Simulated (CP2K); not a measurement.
# Si2H4F2 (SMILES F[SiH2][SiH2]F) at GFN1-xTB

Aim: the energy change on altering one bond length of Si2H4F2 at GFN1-xTB, from 2 runs. 

The calculation is run with CP2K 2026.2.

4 further runs of the same task are left out: 4 set aside as unsound or not needed. Runs told in other sessions of the task aren't counted.

## 1. The molecule

The species is Si2H4F2 (8 atoms), meant as a singlet with charge 0. SMILES: `F[SiH2][SiH2]F`. Geometry: relaxed at PBE0-D4/def2-TZVP. This is one conformer, not always the lowest.

Bond lengths: F1–Si2 1.605 Å, Si2–Si3 2.350 Å, Si3–F4 1.605 Å, Si2–H5 1.485 Å, Si2–H6 1.488 Å, Si3–H7 1.487 Å, Si3–H8 1.485 Å. Some angles: F1–Si2–Si3 110.4°, Si2–Si3–F4 110.3°, F1–Si2–H5 108.1°, F1–Si2–H6 108.0°, Si3–Si2–H5 111.7°, Si3–Si2–H6 109.2°, Si2–Si3–H7 109.2°, Si2–Si3–H8 111.7°, F4–Si3–H7 108.1°, F4–Si3–H8 108.1°.

## 2. A single-point energy at GFN1-xTB

molecule.pdb

```
HETATM    1 F    MOL A   1      -1.935   1.206  -0.274  1.00  0.00           F
HETATM    2 Si   MOL A   1      -0.358   1.128   0.012  1.00  0.00          SI
HETATM    3 Si   MOL A   1       0.359  -1.110   0.044  1.00  0.00          SI
HETATM    4 F    MOL A   1       0.281  -1.742  -1.429  1.00  0.00           F
HETATM    5 H    MOL A   1       0.340   1.914  -1.037  1.00  0.00           H
HETATM    6 H    MOL A   1      -0.100   1.744   1.342  1.00  0.00           H
HETATM    7 H    MOL A   1       1.775  -1.164   0.495  1.00  0.00           H
HETATM    8 H    MOL A   1      -0.477  -1.942   0.947  1.00  0.00           H
END
```

run.inp

```
&GLOBAL
 PROJECT run
 RUN_TYPE ENERGY
 PRINT_LEVEL MEDIUM
&END GLOBAL
&FORCE_EVAL
 METHOD QS
 &DFT
  &QS
   METHOD XTB
   EPS_DEFAULT 1.0E-10
   &XTB
    GFN_TYPE 1
    CHECK_ATOMIC_CHARGES F
   &END XTB
  &END QS
  &POISSON
   PERIODIC NONE
   POISSON_SOLVER ANALYTIC
  &END POISSON
  # self-consistent field
  &SCF
   SCF_GUESS ATOMIC
   EPS_SCF 1.0E-07
   MAX_SCF 80
   ADDED_MOS 4
   &DIAGONALIZATION
    ALGORITHM STANDARD
   &END DIAGONALIZATION
   &MIXING
    METHOD DIRECT_P_MIXING
    ALPHA 0.4
   &END MIXING
   &SMEAR ON
    METHOD FERMI_DIRAC
    ELECTRONIC_TEMPERATURE [K] 300
   &END SMEAR
  &END SCF
  # extra output
  &PRINT
   &MOMENTS
    PERIODIC F
    REFERENCE COM
    MAX_MOMENT 1
   &END MOMENTS
   &MO ON
    ENERGIES T
    OCCUPATION_NUMBERS T
    NDIGITS 6
    &EACH
     QS_SCF 0
    &END EACH
    ADD_LAST NUMERIC
   &END MO
   &HIRSHFELD OFF
   &END HIRSHFELD
  &END PRINT
 &END DFT
 # atoms, cell and kinds
 &SUBSYS
  # vacuum box
  &CELL
   ABC 11.7 11.9 10.8
   PERIODIC NONE
  &END CELL
  &TOPOLOGY
   COORD_FILE_NAME molecule.pdb
   COORD_FILE_FORMAT PDB
   CONN_FILE_FORMAT OFF
   &CENTER_COORDINATES
   &END CENTER_COORDINATES
  &END TOPOLOGY
 &END SUBSYS
&END FORCE_EVAL
```

Run with:

```sh
OMP_NUM_THREADS=1 cp2k.psmp -i run.inp > run.out 2>&1
```

Log:

```text
CP2K| version string:                                       CP2K version 2026.2
[...]
 GLOBAL| Method name                                                        CP2K
[...]
 GLOBAL| Run type                                                         ENERGY
[...]
                             - Atoms:                                          8
[...]
                             - Spherical basis functions:                     34
[...]
 Number of electrons:                                                         26
[...]
     1 P_Mix/Diag. 0.40E+00    0.0     0.44958112       -16.2208569674 -1.62E+01
[...]
    18 DIIS/Diag.  0.24E-07    0.0     0.00000002       -16.3127731746 -2.13E-13
  *** SCF run converged in    18 steps ***
[...]
  Fermi energy:                                                -0.28051409414381
[...]
 TB_DIPOLE| Moment [Debye]          1.26515710       0.42158842       1.34229540
 TB_DIPOLE| Derivative [a.u.]       0.00000000       0.00000000       0.00000000
[...]
 ENERGY| Total FORCE_EVAL ( QS ) energy [hartree]            -16.312773174576272
[...]
```

Run time: 1.1 s. Hardware: 1 thread of Intel Xeon Platinum 8259CL at 2.50GHz (Skylake/Cascade Lake), shared host; peak memory 0.19 GiB.

## 3. The distorted shape, same level

molecule.pdb

```
HETATM    1 F    MOL A   1      -1.809   1.331  -0.410  1.00  0.00           F
HETATM    2 Si   MOL A   1      -0.232   1.253  -0.123  1.00  0.00          SI
HETATM    3 Si   MOL A   1       0.484  -0.985  -0.091  1.00  0.00          SI
HETATM    4 F    MOL A   1       0.406  -1.617  -1.564  1.00  0.00           F
HETATM    5 H    MOL A   1       0.465   2.039  -1.172  1.00  0.00           H
HETATM    6 H    MOL A   1       0.026   1.869   1.206  1.00  0.00           H
HETATM    7 H    MOL A   1       1.900  -1.039   0.360  1.00  0.00           H
HETATM    8 H    MOL A   1      -0.477  -1.942   0.947  1.00  0.00           H
END
```

calc.inp

```
&GLOBAL
  PROJECT calc
  RUN_TYPE ENERGY
  PRINT_LEVEL MEDIUM
&END GLOBAL

&FORCE_EVAL
  METHOD Quickstep
  &DFT
    &QS
      METHOD XTB
      EPS_DEFAULT 1.0E-10
      &XTB
        GFN_TYPE 1
        CHECK_ATOMIC_CHARGES F
      &END XTB
    &END QS
    &POISSON
      PERIODIC NONE
      POISSON_SOLVER ANALYTIC
    &END POISSON
    &SCF
      SCF_GUESS ATOMIC
      EPS_SCF 1.0E-07
      MAX_SCF 80
      ADDED_MOS 4
      &DIAGONALIZATION
        ALGORITHM STANDARD
      &END DIAGONALIZATION
      &MIXING
        METHOD DIRECT_P_MIXING
        ALPHA 0.4
      &END MIXING
      &SMEAR ON
        METHOD FERMI_DIRAC
        ELECTRONIC_TEMPERATURE [K] 300
      &END SMEAR
    &END SCF
    &PRINT
      &MOMENTS
        PERIODIC F
        REFERENCE COM
        MAX_MOMENT 1
      &END MOMENTS
      &MO ON
        ENERGIES T
        OCCUPATION_NUMBERS T
        NDIGITS 6
        &EACH
          QS_SCF 0
        &END EACH
        ADD_LAST NUMERIC
      &END MO
      &HIRSHFELD OFF
      &END HIRSHFELD
    &END PRINT
  &END DFT
  &SUBSYS
    &CELL
      ABC 11.7 12 10.8
      PERIODIC NONE
    &END CELL
    &TOPOLOGY
      COORD_FILE_NAME molecule.pdb
      COORD_FILE_FORMAT PDB
      CONN_FILE_FORMAT OFF
      &CENTER_COORDINATES
      &END CENTER_COORDINATES
    &END TOPOLOGY
  &END SUBSYS
&END FORCE_EVAL
```

Run with:

```sh
OMP_NUM_THREADS=1 cp2k.psmp -i calc.inp -o calc.out
```

Log:

```text
CP2K| version string:                                       CP2K version 2026.2
[...]
 GLOBAL| Method name                                                        CP2K
[...]
 GLOBAL| Run type                                                         ENERGY
[...]
                             - Atoms:                                          8
[...]
                             - Spherical basis functions:                     34
[...]
 Number of electrons:                                                         26
[...]
     1 P_Mix/Diag. 0.40E+00    0.0     0.45880241       -16.2054324319 -1.62E+01
[...]
    17 DIIS/Diag.  0.22E-07    0.0     0.00000004       -16.2999230109 -5.33E-14
  *** SCF run converged in    17 steps ***
[...]
  Fermi energy:                                                -0.28212033814855
[...]
 TB_DIPOLE| Moment [Debye]          1.43352747       0.63485698       1.17542398
 TB_DIPOLE| Derivative [a.u.]       0.00000000       0.00000000       0.00000000
[...]
 ENERGY| Total FORCE_EVAL ( QS ) energy [hartree]            -16.299923010859537
[...]
```

Run time: 1.1 s. Hardware: 1 thread of Intel Xeon Platinum 8259CL at 2.50GHz (Skylake/Cascade Lake), shared host; peak memory 0.19 GiB.

## 4. What came out

At GFN1-xTB:

| quantity | value |
| --- | --- |
| first shape: total energy | -16.31277 Eh |
| first shape: dipole moment (from atomic charges alone) | 1.89 D |
| first shape: HOMO energy | -11.20 eV |
| first shape: LUMO energy | -6.74 eV |
| first shape: HOMO–LUMO gap | 4.47 eV |
| first shape: dispersion energy | -5.69 kJ/mol |
| distorted shape: total energy | -16.29992 Eh |
| distorted shape: dipole moment (from atomic charges alone) | 1.96 D |
| distorted shape: HOMO energy | -11.19 eV |
| distorted shape: LUMO energy | -6.78 eV |
| distorted shape: HOMO–LUMO gap | 4.41 eV |
| distorted shape: dispersion energy | -5.77 kJ/mol |
| energy change with the Si3–H8 bond stretched from 1.485 to 1.708 Å | 0.350 eV |

**Reading.** With the Si3–H8 bond stretched from 1.485 to 1.708 Å the energy rises by 0.35 eV (33.7 kJ/mol). The first shape isn't relaxed at this level, so the change isn't measured from a minimum. The dipole (first shape) comes from point charges on the atoms alone, without atomic dipoles, so it is partial. The dipole (distorted shape) comes from point charges on the atoms alone, without atomic dipoles, so it is partial.
